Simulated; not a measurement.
# Be2BH6: from a guess to a relaxed structure, part 2 of 4

The task: take a trial cell of Be2BH6 to zero force and stress.

DFT PBE, scalar-relativistic, plane waves, PAW.

## 3. Coarse relaxation

File input.yaml:

```yaml
crystal:
  lattice:
    - [0.0, 3.33336175, 3.33336175]
    - [3.33336175, 0.0, 3.33336175]
    - [3.33336175, 3.33336175, 0.0]
  atoms:
    - { symbol: Be, position: [0.25, 0.25, 0.25] }
    - { symbol: Be, position: [0.75, 0.75, 0.75] }
    - { symbol: B, position: [0.0, 0.0, 0.0] }
    - { symbol: H, position: [0.75, 0.25, 0.25] }
    - { symbol: H, position: [0.25, 0.75, 0.75] }
    - { symbol: H, position: [0.25, 0.75, 0.25] }
    - { symbol: H, position: [0.75, 0.25, 0.75] }
    - { symbol: H, position: [0.25, 0.25, 0.75] }
    - { symbol: H, position: [0.75, 0.75, 0.25] }
basis:
  ecutwfc: 420
kpoints:
  mp_grid: { grid: [4, 4, 4] }
hamiltonian:
  xc: pbe
scf:
  occupations: { method: gaussian, width: 0.1 }
  lower_state_search: "off"
output:
  forces: true
  stress: true
  eigenvalues: true
relax:
  adjacent_minimum: "off"
  f_tol: 0.04
  max_steps: 70
  cell: { stress_tol: 0.4 }
```

Command:

```
$ dft run input.yaml --threads 1 --pin off --max-ram 2048MiB --backend cpu --events-out ev --progress --plain --runs-dir out
```

What it wrote:

```text
Warning: RAYON_NUM_THREADS=1 ignored (pool sized by the plan → 1); use --threads N
Engine: dft, aarch64-unknown-linux-gnu
Pseudopotentials: kind: paw
Pseudopotential: Be, paw, valence charge 2, recommended cutoff 420 eV (normal), Be.paw
Pseudopotential: B, paw, valence charge 3, recommended cutoff 420 eV (normal), B.paw
Pseudopotential: H, paw, valence charge 1, recommended cutoff 420 eV (normal), H.paw
Functional definition: PBE
  parameter kappa = 0.804
  parameter beta = 0.06672455060314922
  exchange = pbe_x(kappa = kappa, mu = beta*pi^2/3)
  correlation = pbe_c(beta = beta)
Crystal: 9 atoms, lattice volume = 74.076 Å³
Basis set: ecut = 420 eV, 1459 PW (Γ), exchange–correlation on 64×64×64 points (8 copies of the dense FFT grid, shifted against one another)
Bands: 16, of which v1, the nominal top of the filled ones, is band 7 counted from 1 (6 counted from 0)
Symmetry: 48 space group operations
Space group: Fm-3m (ITA 225), of the structure as read, at distance tolerance 4.2e-5 Å
k-points: 8 of 64
Non-local potential: Be, projectors of the file, l = 0: 2, l = 1: 2, l = 2: 1
Non-local potential: B, projectors of the file, l = 0: 2, l = 1: 2, l = 2: 1
Non-local potential: H, projectors of the file, l = 0: 2, l = 1: 1
PAW form: soft (Blöchl's): semilocal exchange-correlation on the pseudo side does not see the compensation charge
PAW one-centre angular grid: Be, 110 points (default); XC on 64 Gauss nodes
PAW one-centre angular grid: B, 110 points (default); XC on 64 Gauss nodes
PAW one-centre angular grid: H, 110 points (default); XC on 64 Gauss nodes
Initial density: superposition of atomic densities (neutral atoms: chi_scale 0, normalization atom), corrected by the library's trained network
Initial wavefunctions: pseudopotential atomic-orbital guess
Functional: x = pbe(κ = 0.804, μ = 0.2195149727645171), c = pbe(β = 0.06672455060314922)
SCF iter   1: F=—  HF=-426.581675 eV  |F-HF|=—  |Δ(HF+E_count)|=         —  Δρ=6.01e-3  dr2=3.05e-2  ethr=1.77e-3  ⟨swp⟩=5.8  Hψ=747  notcnv=0  defer=1
preconditioner: auto → Kerker (q_TF=auto, 2.041 Å⁻¹)  [metal: Δε(μ)=0.071 eV  Ē_g=8.691 eV  σ=0.100 eV  W_gap=0.35  n_scr=14 (ndim 8)  ℏωp=15.6 eV  f_vac=0.000  D(μ)=2.99/eV (n_scr^D=26)]
SCF iter   2: F=—  HF=-426.575181 eV  |F-HF|=—  |Δ(HF+E_count)|=   6.49e-3  Δρ=2.27e-3  dr2=4.93e-3  ethr=2.34e-4  ⟨swp⟩=1.0  Hψ=192  notcnv=0  defer=1
preconditioner: auto → none  [insulator: Δε(μ)=0.111 eV  Ē_g=8.676 eV  σ=0.100 eV  W_gap=0.55  n_scr=14 (ndim 8)  ℏωp=15.6 eV  f_vac=0.000  D(μ)=2.78/eV (n_scr^D=14)  ε∞_Penn≈4.2]
SCF iter   3: F=—  HF=-426.574421 eV  |F-HF|=—  |Δ(HF+E_count)|=   7.60e-4  Δρ=2.55e-4  dr2=3.71e-5  ethr=3.79e-5  ⟨swp⟩=2.9  Hψ=169  notcnv=0  defer=1
SCF iter   4: F=—  HF=-426.574464 eV  |F-HF|=—  |Δ(HF+E_count)|=   4.30e-5  Δρ=6.46e-5  dr2=4.35e-6  ethr=2.85e-7  ⟨swp⟩=2.5  Hψ=163  notcnv=0  defer=1
SCF iter   5: F=—  HF=-426.574463 eV  |F-HF|=—  |Δ(HF+E_count)|=   1.22e-6  Δρ=1.84e-5  dr2=3.19e-7  ethr=3.35e-8  ⟨swp⟩=2.4  Hψ=146  notcnv=0  defer=1
SCF iter   6: F=-426.574463 eV  HF=-426.574463 eV  |F-HF|=7.10e-10  |Δ(HF+E_count)|=   7.32e-8  Δρ=1.45e-6  dr2=2.12e-9  ethr=7.69e-10  ⟨swp⟩=7.6  Hψ=525  notcnv=0
SCF 1 converged in 6 iterations: F = -426.574463 eV  dr2 = 2.12e-9
relax step   1: F+E_penalty+E_count = -426.57446257 eV  Δ(F+E_penalty+E_count) = +0.000e0 eV  max|allowed force component| = 8.803e-1 eV/Å  Δτ_max = 0.0000 Å  P = -22.544 GPa  Ω = 74.076 Å³  (6 SCF iters, dr2 threshold 1.00e-7 eV, accepted)
Crystal: 9 atoms, lattice volume = 63.768 Å³
Basis set: ecut = 420 eV, 1243 PW (Γ), exchange–correlation on 64×64×64 points (8 copies of the dense FFT grid, shifted against one another)
Initial density: handed on by an earlier stage of this run
Initial wavefunctions: those handed on with the density
iter 1 solved again at ethr=1.02e-3 eV; its pass at ethr=3.10e-3 eV (dr2=1.33e-1 eV) is discarded
SCF iter   1: F=—  HF=-428.117378 eV  |F-HF|=—  |Δ(HF+E_count)|=         —  Δρ=1.20e-2  dr2=1.43e-1  ethr=1.02e-3  ⟨swp⟩=1.4  Hψ=855  notcnv=0
preconditioner: auto → none  [insulator: Δε(μ)=0.370 eV  Ē_g=9.803 eV  σ=0.100 eV  W_gap=0.80  n_scr=14 (ndim 8)  ℏωp=16.8 eV  f_vac=0.000  D(μ)=3.12/eV (n_scr^D=26)  ε∞_Penn≈3.9]
SCF iter   2: F=—  HF=-428.080632 eV  |F-HF|=—  |Δ(HF+E_count)|=   3.67e-2  Δρ=4.48e-3  dr2=1.59e-2  ethr=1.02e-3  ⟨swp⟩=2.0  Hψ=235  notcnv=0
SCF iter   3: F=—  HF=-428.076481 eV  |F-HF|=—  |Δ(HF+E_count)|=   4.15e-3  Δρ=1.86e-3  dr2=1.36e-3  ethr=1.22e-4  ⟨swp⟩=2.0  Hψ=163  notcnv=0
SCF iter   4: F=—  HF=-428.076237 eV  |F-HF|=—  |Δ(HF+E_count)|=   2.44e-4  Δρ=3.97e-4  dr2=5.68e-5  ethr=1.05e-5  ⟨swp⟩=1.0  Hψ=123  notcnv=0
SCF iter   5: F=—  HF=-428.076190 eV  |F-HF|=—  |Δ(HF+E_count)|=   4.71e-5  Δρ=3.85e-5  dr2=5.01e-7  ethr=6.92e-9  ⟨swp⟩=4.5  Hψ=706  notcnv=0
SCF iter   6: F=-428.076190 eV  HF=-428.076190 eV  |F-HF|=4.64e-9  |Δ(HF+E_count)|=   2.92e-7  Δρ=5.42e-6  dr2=1.40e-8  ethr=3.85e-9  ⟨swp⟩=2.5  Hψ=404  notcnv=0
SCF 2 converged in 6 iterations: F = -428.076190 eV  dr2 = 1.40e-8
relax step   2: F+E_penalty+E_count = -428.07619025 eV  Δ(F+E_penalty+E_count) = -1.502e0 eV  max|allowed force component| = 4.145e-1 eV/Å  Δτ_max = 0.0356 Å  P = -18.717 GPa  Ω = 63.768 Å³  energy of the carried Pulay correction = +1.188e-2 eV  (6 SCF iters, dr2 threshold 9.00e-7 eV, accepted)
Crystal: 9 atoms, lattice volume = 54.461 Å³
Basis set: ecut = 420 eV, 1067 PW (Γ), exchange–correlation on 64×64×64 points (8 copies of the dense FFT grid, shifted against one another)
iter 1 solved again at ethr=6.80e-4 eV; its pass at ethr=3.10e-3 eV (dr2=8.84e-2 eV) is discarded
SCF iter   1: F=—  HF=-429.040480 eV  |F-HF|=—  |Δ(HF+E_count)|=         —  Δρ=1.13e-2  dr2=9.52e-2  ethr=6.80e-4  ⟨swp⟩=1.2  Hψ=851  notcnv=0
eigensolver tolerance schedule calibrated: the retry pair's looser diagonalisation under-reported the residual by θ = 0.07 (0.11/decade); ethr = c·dr2/N_el runs at the constant in force after the calibration composes with the one it found (an armed cap, an earlier calibration), c = 8.6e-2
preconditioner: auto → none  [insulator: Δε(μ)=0.353 eV  Ē_g=10.947 eV  σ=0.100 eV  W_gap=0.69  n_scr=14 (ndim 8)  ℏωp=18.1 eV  f_vac=0.000  D(μ)=4.09/eV (n_scr^D=58)  ε∞_Penn≈3.7]
SCF iter   2: F=—  HF=-429.014145 eV  |F-HF|=—  |Δ(HF+E_count)|=   2.63e-2  Δρ=4.28e-3  dr2=8.46e-3  ethr=6.27e-4  ⟨swp⟩=2.0  Hψ=235  notcnv=0
SCF iter   3: F=—  HF=-429.011998 eV  |F-HF|=—  |Δ(HF+E_count)|=   2.15e-3  Δρ=1.80e-3  dr2=1.10e-3  ethr=5.58e-5  ⟨swp⟩=2.2  Hψ=173  notcnv=0
SCF iter   4: F=—  HF=-429.011776 eV  |F-HF|=—  |Δ(HF+E_count)|=   2.22e-4  Δρ=5.63e-4  dr2=1.04e-4  ethr=7.25e-6  ⟨swp⟩=1.0  Hψ=126  notcnv=0
SCF iter   5: F=—  HF=-429.011754 eV  |F-HF|=—  |Δ(HF+E_count)|=   2.24e-5  Δρ=7.08e-5  dr2=1.68e-6  ethr=6.88e-7  ⟨swp⟩=1.6  Hψ=141  notcnv=0
SCF iter   6: F=-429.011754 eV  HF=-429.011754 eV  |F-HF|=2.17e-9  |Δ(HF+E_count)|=   2.17e-7  Δρ=6.37e-6  dr2=1.43e-8  ethr=5.93e-9  ⟨swp⟩=5.5  Hψ=588  notcnv=0
SCF 3 converged in 6 iterations: F = -429.011754 eV  dr2 = 1.43e-8
relax step   3: F+E_penalty+E_count = -429.01175379 eV  Δ(F+E_penalty+E_count) = -9.356e-1 eV  max|allowed force component| = 1.138e-1 eV/Å  Δτ_max = 0.0051 Å  P = -12.158 GPa  Ω = 54.461 Å³  energy of the carried Pulay correction = +2.424e-2 eV  (6 SCF iters, dr2 threshold 9.00e-7 eV, accepted)
Crystal: 9 atoms, lattice volume = 46.108 Å³
Basis set: ecut = 420 eV, 893 PW (Γ), exchange–correlation on 64×64×64 points (8 copies of the dense FFT grid, shifted against one another)
iter 1 solved again at ethr=1.51e-4 eV; its pass at ethr=3.10e-3 eV (dr2=1.97e-2 eV) is discarded
SCF iter   1: F=—  HF=-429.495853 eV  |F-HF|=—  |Δ(HF+E_count)|=         —  Δρ=8.98e-3  dr2=1.99e-2  ethr=1.51e-4  ⟨swp⟩=1.0  Hψ=856  notcnv=0
preconditioner: auto → none  [insulator: Δε(μ)=0.384 eV  Ē_g=12.101 eV  σ=0.100 eV  W_gap=0.67  n_scr=14 (ndim 8)  ℏωp=19.7 eV  f_vac=0.000  D(μ)=3.86/eV (n_scr^D=58)  ε∞_Penn≈3.7]
SCF iter   2: F=—  HF=-429.493773 eV  |F-HF|=—  |Δ(HF+E_count)|=   2.08e-3  Δρ=4.28e-3  dr2=4.09e-3  ethr=1.51e-4  ⟨swp⟩=1.0  Hψ=128  notcnv=0
SCF iter   3: F=—  HF=-429.493742 eV  |F-HF|=—  |Δ(HF+E_count)|=   3.06e-5  Δρ=6.56e-4  dr2=3.46e-4  ethr=3.14e-5  ⟨swp⟩=1.9  Hψ=166  notcnv=0
SCF iter   4: F=—  HF=-429.493655 eV  |F-HF|=—  |Δ(HF+E_count)|=   8.74e-5  Δρ=1.59e-4  dr2=4.21e-6  ethr=2.67e-6  ⟨swp⟩=2.6  Hψ=174  notcnv=0
SCF iter   5: F=-429.493657 eV  HF=-429.493657 eV  |F-HF|=2.06e-9  |Δ(HF+E_count)|=   2.44e-6  Δρ=1.14e-5  dr2=3.20e-8  ethr=6.92e-9  ⟨swp⟩=6.0  Hψ=682  notcnv=0
SCF 4 converged in 5 iterations: F = -429.493657 eV  dr2 = 3.20e-8
relax step   4: F+E_penalty+E_count = -429.49365714 eV  Δ(F+E_penalty+E_count) = -4.819e-1 eV  max|allowed force component| = 7.816e-2 eV/Å  Δτ_max = 0.0696 Å  P = -3.056 GPa  Ω = 46.108 Å³  energy of the carried Pulay correction = +3.697e-2 eV  (5 SCF iters, dr2 threshold 9.00e-7 eV, accepted)
Crystal: 9 atoms, lattice volume = 43.546 Å³
Basis set: ecut = 420 eV, 869 PW (Γ), exchange–correlation on 64×64×64 points (8 copies of the dense FFT grid, shifted against one another)
iter 1 solved again at ethr=1.81e-5 eV; its pass at ethr=3.10e-3 eV (dr2=2.35e-3 eV) is discarded
SCF iter   1: F=—  HF=-429.518447 eV  |F-HF|=—  |Δ(HF+E_count)|=         —  Δρ=3.50e-3  dr2=2.30e-3  ethr=1.81e-5  ⟨swp⟩=1.2  Hψ=772  notcnv=0
preconditioner: auto → none  [insulator: Δε(μ)=0.433 eV  Ē_g=12.521 eV  σ=0.100 eV  W_gap=0.67  n_scr=8 (ndim 8)  ℏωp=20.3 eV  f_vac=0.000  D(μ)=3.86/eV (n_scr^D=58)  ε∞_Penn≈3.6]
SCF iter   2: F=—  HF=-429.518531 eV  |F-HF|=—  |Δ(HF+E_count)|=   8.34e-5  Δρ=1.65e-3  dr2=4.94e-4  ethr=1.77e-5  ⟨swp⟩=1.0  Hψ=128  notcnv=0
SCF iter   3: F=—  HF=-429.518661 eV  |F-HF|=—  |Δ(HF+E_count)|=   1.31e-4  Δρ=4.10e-4  dr2=8.93e-5  ethr=3.80e-6  ⟨swp⟩=2.1  Hψ=159  notcnv=0
SCF iter   4: F=-429.518637 eV  HF=-429.518637 eV  |F-HF|=1.79e-7  |Δ(HF+E_count)|=   2.47e-5  Δρ=4.71e-5  dr2=3.16e-7  ethr=6.92e-9  ⟨swp⟩=4.4  Hψ=688  notcnv=0
SCF 5 converged in 4 iterations: F = -429.518637 eV  dr2 = 3.16e-7
relax step   5: F+E_penalty+E_count = -429.51863683 eV  Δ(F+E_penalty+E_count) = -2.498e-2 eV  max|allowed force component| = 2.164e-2 eV/Å  Δτ_max = 0.0321 Å  P = +1.264 GPa  Ω = 43.546 Å³  energy of the carried Pulay correction = +4.123e-2 eV  (4 SCF iters, dr2 threshold 9.00e-7 eV, accepted)
Crystal: 9 atoms, lattice volume = 44.209 Å³
iter 1 solved again at ethr=1.14e-6 eV; its pass at ethr=3.10e-3 eV (dr2=1.49e-4 eV) is discarded
SCF iter   1: F=—  HF=-429.520473 eV  |F-HF|=—  |Δ(HF+E_count)|=         —  Δρ=8.69e-4  dr2=1.48e-4  ethr=1.14e-6  ⟨swp⟩=2.1  Hψ=744  notcnv=0
preconditioner: auto → none  [insulator: Δε(μ)=0.428 eV  Ē_g=12.403 eV  σ=0.100 eV  W_gap=0.67  n_scr=8 (ndim 8)  ℏωp=20.1 eV  f_vac=0.000  D(μ)=3.86/eV (n_scr^D=58)  ε∞_Penn≈3.6]
SCF iter   2: F=—  HF=-429.520492 eV  |F-HF|=—  |Δ(HF+E_count)|=   1.84e-5  Δρ=4.16e-4  dr2=3.36e-5  ethr=1.14e-6  ⟨swp⟩=1.0  Hψ=128  notcnv=0
SCF iter   3: F=-429.520496 eV  HF=-429.520496 eV  |F-HF|=4.58e-7  |Δ(HF+E_count)|=   4.19e-6  Δρ=3.51e-5  dr2=6.77e-7  ethr=6.92e-9  ⟨swp⟩=3.8  Hψ=483  notcnv=0
SCF 6 converged in 3 iterations: F = -429.520496 eV  dr2 = 6.77e-7
relax step   6: F+E_penalty+E_count = -429.52049557 eV  Δ(F+E_penalty+E_count) = -1.859e-3 eV  max|allowed force component| = 3.353e-3 eV/Å  Δτ_max = 0.0075 Å  P = -0.034 GPa  Ω = 44.209 Å³  energy of the carried Pulay correction = +4.011e-2 eV  (3 SCF iters, dr2 threshold 9.00e-7 eV, accepted)
Basis set: ecut = 420 eV, 869 PW (Γ), exchange–correlation on 54×54×54 points (8 copies of the dense FFT grid, shifted against one another)
Initial wavefunctions: pseudopotential atomic-orbital guess (no wavefunctions were taken with the density)
iter 1 solved again at ethr=4.33e-7 eV; its pass at ethr=3.10e-3 eV (dr2=5.63e-5 eV) is discarded
SCF iter   1: F=—  HF=-429.505419 eV  |F-HF|=—  |Δ(HF+E_count)|=         —  Δρ=9.25e-4  dr2=3.55e-5  ethr=4.33e-7  ⟨swp⟩=2.2  Hψ=984  notcnv=0
preconditioner: auto → none  [insulator: Δε(μ)=0.429 eV  Ē_g=12.404 eV  σ=0.100 eV  W_gap=0.67  n_scr=8 (ndim 8)  ℏωp=20.1 eV  f_vac=0.000  D(μ)=3.86/eV (n_scr^D=58)  ε∞_Penn≈3.6]
SCF iter   2: F=—  HF=-429.505574 eV  |F-HF|=—  |Δ(HF+E_count)|=   1.54e-4  Δρ=4.66e-4  dr2=8.35e-6  ethr=2.73e-7  ⟨swp⟩=2.0  Hψ=178  notcnv=0
SCF iter   3: F=—  HF=-429.505633 eV  |F-HF|=—  |Δ(HF+E_count)|=   5.89e-5  Δρ=2.62e-5  dr2=2.26e-7  ethr=6.42e-8  ⟨swp⟩=2.0  Hψ=180  notcnv=0
SCF iter   4: F=—  HF=-429.505634 eV  |F-HF|=—  |Δ(HF+E_count)|=   1.18e-6  Δρ=6.12e-6  dr2=1.16e-8  ethr=1.74e-9  ⟨swp⟩=2.2  Hψ=167  notcnv=0
SCF iter   5: F=-429.505634 eV  HF=-429.505634 eV  |F-HF|=4.42e-10  |Δ(HF+E_count)|=   4.07e-9  Δρ=1.47e-6  dr2=3.53e-10  ethr=4.43e-11  ⟨swp⟩=4.0  Hψ=282  notcnv=0
SCF 7 converged in 5 iterations: F = -429.505634 eV  dr2 = 3.53e-10
relax step   7: F+E_penalty+E_count = -429.50563394 eV  Δ(F+E_penalty+E_count) = +1.486e-2 eV  max|allowed force component| = 2.126e-3 eV/Å  Δτ_max = 0.0000 Å  P = -0.303 GPa  Ω = 44.209 Å³  stress off target by 3.03e-1 GPa  SCF on the basis re-selected at this cell (its energy is not comparable with the rows above)  (5 SCF iters)
basis re-selected at this cell: Δ(F+E_penalty+E_count) = +1.486e-2 eV, ΔP = -0.268 GPa vs the last step (what re-selecting the basis moved, of the pressure what is left beyond the Pulay correction that the steps carried, after the strain that the cell walked since its last selection, with what the two solves' SCF thresholds leave and, on support functions, any second-order correction that the steps lacked; it is no measure of the basis error at this ecutwfc). The dense FFT grid was sized anew with the basis: this SCF ran on 27×27×27 points, the steps before it on 32×32×32, so part of this shift can come from that change (see relax.cell in the input reference). This SCF's stress stands 3.03e-1 GPa from its target on what of the cell is left free (relax.cell.stress_tol is 4.00e-1 GPa) and its largest allowed force component is 2.13e-3 eV/Å (relax.f_tol is 4.00e-2 eV/Å): within both
SCF converged after 5 iterations
Free energy (F): -429.505634 eV
Harris-Foulkes:  -429.505634 eV  (|F-HF|=4.42e-10)
Internal energy: -429.486345 eV  (E = F + TS)
E sigma→0 (E₀):  -429.495990 eV
Entropy (-TS):   -0.019289 eV (-2.143 meV/atom)
Fermi energy:    6.910757 eV
--- Per-component energies (eV) ---
  E_band       = -0.915469
  E_kinetic    = 166.335357
  E_local      = -77.131160  (includes V_loc(G=0)·N_el)
  E_nonlocal   = 28.288342
  E_hartree    = 19.254376
  E_xc         = -124.547302
  E_vxc        = -148.605764  (∫ρ·V_xc dr)
  E_paw        = -199.698591  (= ΣΔE_a)
  E_vpaw       = -8.304053  (= ΣTr[D̂ρ^β])
  E_aug_tail   = -0.006939  (compensation charges beyond the density's cutoff)
  E_ewald      = -241.980428
  E_smearing   = -0.019289  (= −TS)
  E_closure    = 0.000000  (closes the sum)
  Σ components = -429.505634   (vs F -429.505634, Δ=0.00e0)
--- Forces (eV/Å), atoms counted from 1 ---
  atom   1  Be    -0.00000000     0.00000000    -0.00000000
  atom   2  Be     0.00000000    -0.00000000     0.00000000
  atom   3  B      0.00000000    -0.00000000    -0.00000000
  atom   4  H     -0.00212629     0.00000000     0.00000000
  atom   5  H      0.00212629    -0.00000000    -0.00000000
  atom   6  H      0.00000000    -0.00212629     0.00000000
  atom   7  H     -0.00000000     0.00212629    -0.00000000
  atom   8  H     -0.00000000     0.00000000    -0.00212629
  atom   9  H     -0.00000000    -0.00000000     0.00212629
  max |Σ_I F_I| component: 2.26e-17 eV/Å
--- Stress (GPa, compression-positive) ---
       -0.302920      -0.000000      -0.000000
       -0.000000      -0.302920      -0.000000
       -0.000000      -0.000000      -0.302920
  P = ⅓ Tr σ = -0.3029 GPa (-3.029 kbar)
--- Band table (eV; the first three rows and the last of 8) ---
  k-point 0: bands = ["-8.4999", "0.6295", "0.6295", "0.6295", "6.1283", "6.1283", "6.1283", "6.4831", "6.6749", "6.6749", "9.3791", "9.3791", "9.3791", "11.3201", "14.6572", "19.5413"]
  k-point 1: bands = ["-7.7983", "-2.0786", "0.4426", "0.4426", "4.4241", "4.4241", "6.2593", "7.7981", "7.7981", "8.3546", "9.4527", "12.6904", "12.6904", "12.9774", "16.1609", "17.5469"]
  k-point 2: bands = ["-6.2658", "-4.8160", "0.3750", "0.3750", "3.1874", "3.1874", "6.2703", "8.0435", "11.6472", "11.6472", "11.6565", "11.6565", "11.9094", "13.6505", "15.9357", "18.1531"]
  k-point 7: bands = ["-5.3943", "-3.2088", "-2.5994", "-2.5994", "3.3621", "4.7809", "7.9144", "7.9144", "12.1996", "12.4639", "12.4639", "13.6381", "14.1176", "14.4444", "16.0716", "16.1417"]
--- Relaxed structure (6 steps of the walk, 6 accepted, 1 SCFs on fresh bases) ---
  F+E_penalty+E_count = -429.50563394 eV   max|allowed force component| = 2.126e-3 eV/Å   (the final SCF, on the basis selected at the relaxed cell)
  cell:  # Å, volume = 44.2091 Å³
    - [7.643059129193462e-35, 2.8064719361542023, 2.8064719361542023]
    - [2.8064719361542023, -7.897826758973176e-34, 2.8064719361542023]
    - [2.8064719361542023, 2.8064719361542023, 7.64305804934338e-35]
  atoms:
    - { symbol: Be, position: [0.25, 0.25, 0.25] }
    - { symbol: Be, position: [0.75, 0.75, 0.75] }
    - { symbol: B, position: [-1.1131047412005361e-18, 1.3010315156889653e-19, 3.6139764324692764e-19] }
    - { symbol: H, position: [0.7419835952671521, 0.2580164047328479, 0.2580164047328479] }
    - { symbol: H, position: [0.2580164047328478, 0.7419835952671522, 0.7419835952671523] }
    - { symbol: H, position: [0.2580164047328479, 0.7419835952671521, 0.2580164047328479] }
    - { symbol: H, position: [0.7419835952671522, 0.2580164047328478, 0.7419835952671523] }
    - { symbol: H, position: [0.2580164047328479, 0.2580164047328479, 0.7419835952671521] }
    - { symbol: H, position: [0.7419835952671522, 0.7419835952671522, 0.2580164047328478] }
```

It took 6.2 s on 1 thread of Arm Neoverse V2, shared host; peak memory 0.29 GiB.

The steps of the relaxation:

```
step  E - E(step 1) (eV/cell)  largest force component (eV/Å)  pressure (GPa)  volume (Å³)
   1                   0.0000                          0.8803          -22.54        74.08
   2                  -1.5017                          0.4145          -18.72        63.77
   3                  -2.4373                          0.1138          -12.16        54.46
   4                  -2.9192                          0.0782           -3.06        46.11
   5                  -2.9442                          0.0216            1.26        43.55
   6                  -2.9460                          0.0034           -0.03        44.21
   7                  -2.9312                          0.0021           -0.30        44.21
```

Step 1 is the start. Step 7 repeats the geometry before it on a plane-wave basis chosen anew for that cell, so its energy need not be comparable with the rows above.

Lengths and angles in the start's conventional setting:

|  | before | after | change |
| --- | --- | --- | --- |
| a (Å) | 6.667 | 5.613 | -15.8 % |
| b (Å) | 6.667 | 5.613 | -15.8 % |
| c (Å) | 6.667 | 5.613 | -15.8 % |
| volume (Å³/atom) | 8.23 | 4.91 | -40.3 % |
| shortest distance (Å) | 1.667 | 1.448 | -13.1 % |
| space group (0.01 Å) | Fm-3m | Fm-3m | same |

Forces and stress were held to the start's 48 operations: a distortion of lower symmetry was not tested.

[end of part 2 of 4]
